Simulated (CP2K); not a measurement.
# ZnH2O2 (SMILES [OH][Zn][OH]) at PM6

What is the energy difference between two shapes of ZnH2O2 at PM6? 

Program for the calculation: CP2K 2026.2.

5 further runs of the same task are left out: 1 that didn't finish, 4 set aside as unsound or not needed.

## Step 1: Starting point

The species is ZnH2O2 (5 atoms), meant as a singlet with charge 0. As SMILES, `[OH][Zn][OH]`. The coordinates come from a PBE0-D4/def2-TZVP relaxation.

Bond lengths: O1–Zn2 1.765 Å, Zn2–O3 1.765 Å, O1–H4 0.959 Å, O3–H5 0.959 Å. Angles: O1–Zn2–O3 174.6°, Zn2–O1–H4 115.0°, Zn2–O3–H5 115.0°.

## Step 2: Energy and forces at PM6

mol.inp

```
&FORCE_EVAL
   METHOD Quickstep
   &DFT
      CHARGE 0
      MULTIPLICITY 1
      &QS
         METHOD PM6
         EPS_DEFAULT 1.0E-10
         &SE
            &COULOMB
               CUTOFF [angstrom] 50
               RC_RANGE [angstrom] 0
            &END COULOMB
            &EXCHANGE
               CUTOFF [angstrom] 50
               RC_RANGE [angstrom] 0
            &END EXCHANGE
         &END SE
      &END QS
      ! isolated system
      &POISSON
         PERIODIC NONE
         POISSON_SOLVER ANALYTIC
      &END POISSON
      &SCF
         SCF_GUESS ATOMIC
         EPS_SCF 1.0E-07
         MAX_SCF 80
         ADDED_MOS 8
         &DIAGONALIZATION
            ALGORITHM STANDARD
         &END DIAGONALIZATION
         &MIXING
            METHOD DIRECT_P_MIXING
            ALPHA 0.4
         &END MIXING
         &SMEAR ON
            METHOD FERMI_DIRAC
            ELECTRONIC_TEMPERATURE [K] 300
         &END SMEAR
      &END SCF
      ! extra output
      &PRINT
         &MOMENTS
            PERIODIC F
            REFERENCE COM
            MAX_MOMENT 1
         &END MOMENTS
         &MO ON
            ENERGIES T
            OCCUPATION_NUMBERS T
            NDIGITS 6
            &EACH
               QS_SCF 0
            &END EACH
            ADD_LAST NUMERIC
         &END MO
         &HIRSHFELD OFF
         &END HIRSHFELD
      &END PRINT
   &END DFT
   ! structure
   &SUBSYS
      ! vacuum box
      &CELL
         ABC [angstrom] 13 10.7 13.4
         PERIODIC NONE
      &END CELL
      &COORD
         SCALED T
         O    0.44962308   0.46539720   0.37767164
         Zn   0.50787692   0.47392056   0.49649254
         O    0.56868462   0.46714486   0.61417164
         H    0.38490000   0.50777103   0.37204478
         H    0.61510000   0.53460280   0.62795522
      &END COORD
   &END SUBSYS
   ! extra output
   &PRINT
      &FORCES ON
      &END FORCES
   &END PRINT
&END FORCE_EVAL

&GLOBAL
   PROJECT mol
   RUN_TYPE ENERGY_FORCE
   PRINT_LEVEL MEDIUM
&END GLOBAL
```

On the command line:

```sh
OMP_NUM_THREADS=1 cp2k.psmp -i mol.inp -o mol.out
```

The program printed:

```text
CP2K| version string:                                       CP2K version 2026.2
[...]
 GLOBAL| Method name                                                        CP2K
[...]
 GLOBAL| Run type                                                   ENERGY_FORCE
[...]
 *** WARNING in qs_environment.F:2210 :: More added MOs requested than     ***
 *** available. The full set of unoccupied MOs will be used. Use           ***
 *** 'ADDED_MOS -1' to always use all available MOs and to get rid of this ***
[...]
                             - Atoms:                                          5
[...]
                             - Spherical basis functions:                     14
[...]
 Number of electrons:                                                         16
[...]
     1 P_Mix/Diag. 0.40E+00    0.0     0.65518583       -20.0386738820 -2.00E+01
[...]
    19 DIIS/Diag.  0.50E-07    0.0     0.00000009       -23.4321982543 -7.03E-13
  *** SCF run converged in    19 steps ***
  Core-core repulsion energy [eV]:                            496.65199977625741
  Core Hamiltonian energy [eV]:                             -1084.45731667866676
  Two-electron integral energy [eV]:                          -99.63444879727672
  Electronic energy [eV]:                                   -1134.27454107730523
  Electronic entropic energy:                                  -0.00000000000000
  Fermi energy:                                                -0.09761581706056
  Total energy [eV]:                                         -637.62254130104770
  Atomic reference energy [eV]:                               635.15846874172610
  Heat of formation [kcal/mol]:                               -56.82286761757015
[...]
 SE_DIPOLE| Moment [Debye]          0.46834723      -2.31212363      -0.21507563
 SE_DIPOLE| Derivative [a.u.]       0.00000000       0.00000000       0.00000000
 ENERGY| Total FORCE_EVAL ( QS ) energy [hartree]            -23.432198254313327
 FORCES| Atomic forces [hartree/bohr]
 FORCES|   Atom     x               y               z               |f|
 FORCES|      1  5.27253466E-03  1.79643935E-03  1.61737832E-02   1.71060831E-02
 FORCES|      2  6.18057582E-04 -3.06658609E-03 -2.92607868E-04   3.14190465E-03
 FORCES|      3 -6.13232737E-03  2.45989224E-03 -1.57736576E-02   1.71016017E-02
 FORCES|      4 -2.87085135E-03 -6.74731458E-04 -5.70505215E-03   6.42220134E-03
 FORCES|      5  3.11258647E-03 -5.15014046E-04  5.59753439E-03   6.42540468E-03
 FORCES| Sum     1.73472348E-16 -1.42247325E-16 -3.05311332E-16
 FORCES| Total atomic force                                       3.78869326E-16
[...]
```

Wall time 0.88 s (1 thread of Intel Xeon 6975P-C (Granite Rapids), shared host); peak memory 0.18 GiB.

## Step 3: The distorted shape, same level

Changes to mol.inp since step 2:

```diff
@@ -1,3 +1,9 @@
+&GLOBAL
+   PROJECT mol
+   RUN_TYPE ENERGY_FORCE
+   PRINT_LEVEL MEDIUM
+&END GLOBAL
+
 &FORCE_EVAL
-   METHOD Quickstep
+   METHOD QUICKSTEP
    &DFT
@@ -5,2 +11,3 @@
       MULTIPLICITY 1
+      ! Quickstep
       &QS
@@ -19,3 +26,2 @@
       &END QS
-      ! isolated system
       &POISSON
@@ -41,3 +47,2 @@
       &END SCF
-      ! extra output
       &PRINT
@@ -61,7 +66,7 @@
    &END DFT
-   ! structure
+   ! atoms, cell and kinds
    &SUBSYS
-      ! vacuum box
+      ! box in angstrom
       &CELL
-         ABC [angstrom] 13 10.7 13.4
+         ABC [angstrom] 12.8 10.8 13.4
          PERIODIC NONE
@@ -70,10 +75,9 @@
          SCALED T
-         O    0.44962308   0.46539720   0.37767164
-         Zn   0.50787692   0.47392056   0.49649254
-         O    0.56868462   0.46714486   0.61417164
-         H    0.38490000   0.50777103   0.37204478
-         H    0.61510000   0.53460280   0.62795522
+         O    0.44825816   0.47208380   0.39047157
+         Zn   0.50781449   0.47508833   0.50310933
+         O    0.56659598   0.46126028   0.61857716
+         H    0.38912277   0.50769769   0.37395119
+         H    0.61087723   0.53873972   0.62604881
       &END COORD
    &END SUBSYS
-   ! extra output
    &PRINT
@@ -83,7 +87 @@
 &END FORCE_EVAL
-
-&GLOBAL
-   PROJECT mol
-   RUN_TYPE ENERGY_FORCE
-   PRINT_LEVEL MEDIUM
-&END GLOBAL
```

On the command line:

```sh
OMP_NUM_THREADS=1 cp2k.psmp -i mol.inp > mol.out 2>&1
```

The program printed:

```text
CP2K| version string:                                       CP2K version 2026.2
[...]
 GLOBAL| Method name                                                        CP2K
[...]
 GLOBAL| Run type                                                   ENERGY_FORCE
[...]
 *** WARNING in qs_environment.F:2210 :: More added MOs requested than     ***
 *** available. The full set of unoccupied MOs will be used. Use           ***
 *** 'ADDED_MOS -1' to always use all available MOs and to get rid of this ***
[...]
                             - Atoms:                                          5
[...]
                             - Spherical basis functions:                     14
[...]
 Number of electrons:                                                         16
[...]
     1 P_Mix/Diag. 0.40E+00    0.0     0.64032720       -19.9618973784 -2.00E+01
[...]
    23 DIIS/Diag.  0.30E-07    0.0     0.00000003       -23.4317572496 -5.68E-14
  *** SCF run converged in    23 steps ***
  Core-core repulsion energy [eV]:                            508.68125569281659
  Core Hamiltonian energy [eV]:                             -1080.86143312635022
  Two-electron integral energy [eV]:                         -130.86072703767576
  Electronic energy [eV]:                                   -1146.29179664518801
  Electronic entropic energy:                                  -0.00000000000000
  Fermi energy:                                                -0.09806243546793
  Total energy [eV]:                                         -637.61054095237148
  Atomic reference energy [eV]:                               635.15846874172610
  Heat of formation [kcal/mol]:                               -56.54613298099758
[...]
 SE_DIPOLE| Moment [Debye]          0.19585663      -2.41367979      -0.14539549
 SE_DIPOLE| Derivative [a.u.]       0.00000000       0.00000000       0.00000000
 ENERGY| Total FORCE_EVAL ( QS ) energy [hartree]            -23.431757249594863
 FORCES| Atomic forces [hartree/bohr]
 FORCES|   Atom     x               y               z               |f|
 FORCES|      1  2.30239910E-02 -3.63814716E-03  3.08422987E-02   3.86598974E-02
 FORCES|      2 -1.26083666E-02 -7.86808480E-03 -2.13003567E-02   2.59727331E-02
 FORCES|      3  6.29208777E-03  1.56213999E-02 -7.63784254E-03   1.84920292E-02
 FORCES|      4 -1.75028574E-02  5.77871665E-03 -1.35133988E-02   2.28550986E-02
 FORCES|      5  7.95145276E-04 -9.89388462E-03  1.16092994E-02   1.52740643E-02
 FORCES| Sum     4.16333634E-17  6.24500451E-17  2.28983499E-16
 FORCES| Total atomic force                                       2.40970512E-16
[...]
```

Run time: 0.86 s. Hardware: 1 thread of Intel Xeon 6975P-C (Granite Rapids), shared host; peak memory 0.18 GiB.

## Step 4: Summary of results

Level: PM6.

```
                                                  quantity           value
                                 first shape: total energy    -23.43220 Eh
                                first shape: dipole moment          2.37 D
                                  first shape: HOMO energy       -11.94 eV
                                  first shape: LUMO energy        -1.76 eV
                                first shape: HOMO–LUMO gap        10.18 eV
    first shape: heat of formation at this unrelaxed shape  -56.8 kcal/mol
                     first shape: largest force on an atom      0.880 eV/Å
                             distorted shape: total energy    -23.43176 Eh
                            distorted shape: dipole moment          2.43 D
                              distorted shape: HOMO energy       -11.94 eV
                              distorted shape: LUMO energy        -1.77 eV
                            distorted shape: HOMO–LUMO gap        10.17 eV
distorted shape: heat of formation at this unrelaxed shape  -56.5 kcal/mol
                 distorted shape: largest force on an atom      1.988 eV/Å
                    energy change with the atoms displaced        0.012 eV
```

What this shows: With the atoms displaced the energy rises by 0.01 eV (0.3 kcal/mol). The first shape isn't relaxed at this level, so the change isn't measured from a minimum. The largest force (first shape) is 0.88 eV/Å: the shape isn't a stationary point for this species at this level.
